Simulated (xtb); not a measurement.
# GFN0-xTB run of ZrNH3OF2 (SMILES [NH2][Zr]([OH])([F])[F])

What is the vertical singlet–triplet gap of ZrNH3OF2 at GFN0-xTB? 

The calculation is run with xtb 6.7.1.

3 further runs of the same task are left out: 3 set aside as unsound or not needed.

### 1 The system as given

ZrNH3OF2: 8 atoms, total charge 0, spin state singlet. As SMILES, `[NH2][Zr]([OH])([F])[F]`. The shape comes from GFN2-xTB, which is rough for such elements, and wasn't checked as a minimum. This is one conformer, not always the lowest.

Bond lengths: N1–Zr2 2.014 Å, Zr2–O3 1.871 Å, Zr2–F4 1.875 Å, Zr2–F5 1.871 Å, N1–H6 1.026 Å, N1–H7 1.029 Å, O3–H8 0.967 Å. Angles: N1–Zr2–O3 107.9°, N1–Zr2–F4 112.4°, N1–Zr2–F5 105.1°, O3–Zr2–F4 103.3°, O3–Zr2–F5 116.4°, F4–Zr2–F5 112.0°, Zr2–N1–H6 122.6°, Zr2–N1–H7 116.7°, Zr2–O3–H8 122.0°, H6–N1–H7 106.9°.

### 2 Energy and forces at GFN0-xTB

Input file xtb.inp:

```
$chrg 0
$spin 0
$end
```

Input file coord:

```
$coord
     -1.171195560259      0.125647890026     -2.614984113996  n
      0.306834830855      0.742265524492      0.837583310218  zr
      0.914476266229     -2.401388370129      2.338347106612  o
      3.531180030998      2.205253695655      0.682285617296  f
     -2.021893569782      2.840258365313      2.475314456125  f
     -1.391745496264     -1.652471009679     -3.354981967138  h
     -2.772341608393      1.129602688256     -3.070049062067  h
      2.604666209355     -2.989168783933      2.706465755689  h
$end
```

Run with:

```
$ xtb coord --json --grad --input xtb.inp --gfn 0 > run.log 2> xtb.err
```

What it wrote:

```text
* xtb version 6.7.1
[...]
          :  # basis functions                  32          :
[...]
          :  # electrons                        32          :
[...]
 Zeroth order Hamiltonian       ...        0 min,  0.000 sec ( 12.276%)
[...]
         ::                     SUMMARY                     ::
         :::::::::::::::::::::::::::::::::::::::::::::::::::::
         :: total energy             -17.443148459842 Eh    ::
         :: gradient norm              0.030503758885 Eh/a0 ::
         :: HOMO-LUMO gap              4.054939512355 eV    ::
         ::.................................................::
         :: H0 energy                -17.149204042526 Eh    ::
         :: repulsion energy           0.107079020528 Eh    ::
         :: electrostat energy        -0.399302529155 Eh    ::
         :: -> Gsolv                   0.000000000000 Eh    ::
         ::    -> Gsasa                0.000000000000 Eh    ::
         ::    -> Gshift               0.000000000000 Eh    ::
         :: dispersion energy         -0.001720908690 Eh    ::
         :: short-range corr.         -0.000000000000 Eh    ::
         :: add. restraining           0.000000000000 Eh    ::
         :: total charge              -0.000000000000 e     ::
         :::::::::::::::::::::::::::::::::::::::::::::::::::::
[...]
        16        2.0000           -0.4334731             -11.7954 (HOMO)
        17                         -0.2844568              -7.7405 (LUMO)
[...]
     #   Z          covCN         q      C6AA      α(0)
     1   7 n        2.467    -1.370    74.760    12.939
     2  40 zr       2.905     1.449   270.859    34.094
     3   8 o        1.507    -0.819    31.009     7.523
     4   9 f        0.641    -0.308    12.490     4.074
     5   9 f        0.641    -0.310    12.508     4.077
     6   1 h        0.879     0.488     0.347     0.922
     7   1 h        0.899     0.467     0.374     0.956
     8   1 h        0.917     0.404     0.469     1.071
[...]
     #   Z sym  total        # sym  WBO       # sym  WBO       # sym  WBO
 ---------------------------------------------------------------------------
     1   7 n    2.639 --     7 h    0.960     6 h    0.960     2 zr   0.706
     2  40 zr   3.085 --     3 o    0.870     5 f    0.724     4 f    0.723
                             1 n    0.706
     3   8 o    1.845 --     8 h    0.960     2 zr   0.870
     4   9 f    0.732 --     2 zr   0.723
     5   9 f    0.734 --     2 zr   0.724
     6   1 h    0.982 --     1 n    0.960
     7   1 h    0.980 --     1 n    0.960
     8   1 h    0.981 --     3 o    0.960
 ---------------------------------------------------------------------------
[...]
          | TOTAL ENERGY              -17.443148459842 Eh   |
          | GRADIENT NORM               0.030503758885 Eh/α |
          | HOMO-LUMO GAP               4.054939512355 eV   |
           -------------------------------------------------
[...]
```

Standard error:

```text
normal termination of xtb
```

It took 0.038 s on 1 thread of Intel Xeon Platinum 8559C (Emerald Rapids), shared host.

### 3 The triplet

Input file in.coord:

```
$coord angs
    -0.6197700     0.0664900    -1.3837900  N
     0.1623700     0.3927900     0.4432300  Zr
     0.4839200    -1.2707600     1.2374000  O
     1.8686200     1.1669700     0.3610500  F
    -1.0699400     1.5030000     1.3098800  F
    -0.7364800    -0.8744500    -1.7753800  H
    -1.4670600     0.5977600    -1.6246000  H
     1.3783300    -1.5818000     1.4322000  H
$end
```

Run with:

```
$ xtb in.coord --grad --gfn 0 --uhf 2 --json > out.txt 2> xtb.err
```

What it wrote, shortened:

```text
* xtb version 6.7.1
[...]
          :  # basis functions                  32          :
[...]
          :  # electrons                        32          :
[...]
 Zeroth order Hamiltonian       ...        0 min,  0.000 sec ( 14.618%)
[...]
         ::                     SUMMARY                     ::
         :::::::::::::::::::::::::::::::::::::::::::::::::::::
         :: total energy             -17.295508169654 Eh    ::
         :: gradient norm              0.055426471922 Eh/a0 ::
         :: HOMO-LUMO gap              0.093376443348 eV    ::
         ::.................................................::
         :: H0 energy                -17.001563752340 Eh    ::
         :: repulsion energy           0.107079020531 Eh    ::
         :: electrostat energy        -0.399302529156 Eh    ::
         :: -> Gsolv                   0.000000000000 Eh    ::
         ::    -> Gsasa                0.000000000000 Eh    ::
         ::    -> Gshift               0.000000000000 Eh    ::
         :: dispersion energy         -0.001720908690 Eh    ::
         :: short-range corr.         -0.000000000000 Eh    ::
         :: add. restraining           0.000000000000 Eh    ::
         :: total charge              -0.000000000000 e     ::
         :::::::::::::::::::::::::::::::::::::::::::::::::::::
[...]
        17        0.8589           -0.2844568              -7.7405 (HOMO)
        18        0.1411           -0.2810253              -7.6471 (LUMO)
[...]
     #   Z sym  total        # sym  WBO       # sym  WBO       # sym  WBO
 ---------------------------------------------------------------------------
     1   7 N    2.625 --     7 H    0.961     6 H    0.958     2 Zr   0.694
     2  40 Zr   2.850 --     5 F    0.713     4 F    0.698     1 N    0.694
                             3 O    0.667
     3   8 O    1.665 --     8 H    0.960     2 Zr   0.667
     4   9 F    0.712 --     2 Zr   0.698
     5   9 F    0.741 --     2 Zr   0.713
     6   1 H    0.985 --     1 N    0.958
     7   1 H    0.987 --     1 N    0.961
     8   1 H    0.984 --     3 O    0.960
 ---------------------------------------------------------------------------
[...]
          | TOTAL ENERGY              -17.295508169654 Eh   |
          | GRADIENT NORM               0.055426471922 Eh/α |
          | HOMO-LUMO GAP               0.093376443348 eV   |
           -------------------------------------------------
[...]
```

Standard error:

```text
normal termination of xtb
```

Run time: 0.034 s. Hardware: 1 thread of Intel Xeon Platinum 8559C (Emerald Rapids), shared host.

### 4 Outcome

At GFN0-xTB:

| quantity | value |
| --- | --- |
| singlet: total energy | -17.44315 Eh |
| singlet: dipole moment | 2.00 D |
| singlet: HOMO energy | -11.80 eV |
| singlet: LUMO energy | -7.74 eV |
| singlet: HOMO–LUMO gap | 4.05 eV |
| singlet: dispersion energy | -4.52 kJ/mol |
| singlet: largest force on an atom | 0.881 eV/Å |
| singlet: mean polarisability (D4 model) | 65.7 bohr³ |
| triplet: total energy | -17.29551 Eh |
| triplet: dipole moment | 9.76 D |
| triplet: HOMO energy (partly filled) | -7.74 eV |
| triplet: LUMO energy | -7.65 eV |
| triplet: dispersion energy | -4.52 kJ/mol |
| triplet: largest force on an atom | 1.542 eV/Å |
| triplet: mean polarisability (D4 model) | 65.7 bohr³ |
| vertical energy of the triplet above the singlet | 4.017 eV |

What this shows: The method runs without spin polarisation, so open shells lack the exchange term that lowers high spin: such gaps come out too high and can have the wrong sign. The largest force (singlet) is 0.88 eV/Å: the shape isn't a stationary point for this species at this level. At this shape the triplet lies 4.02 eV (93 kcal/mol) above the singlet.
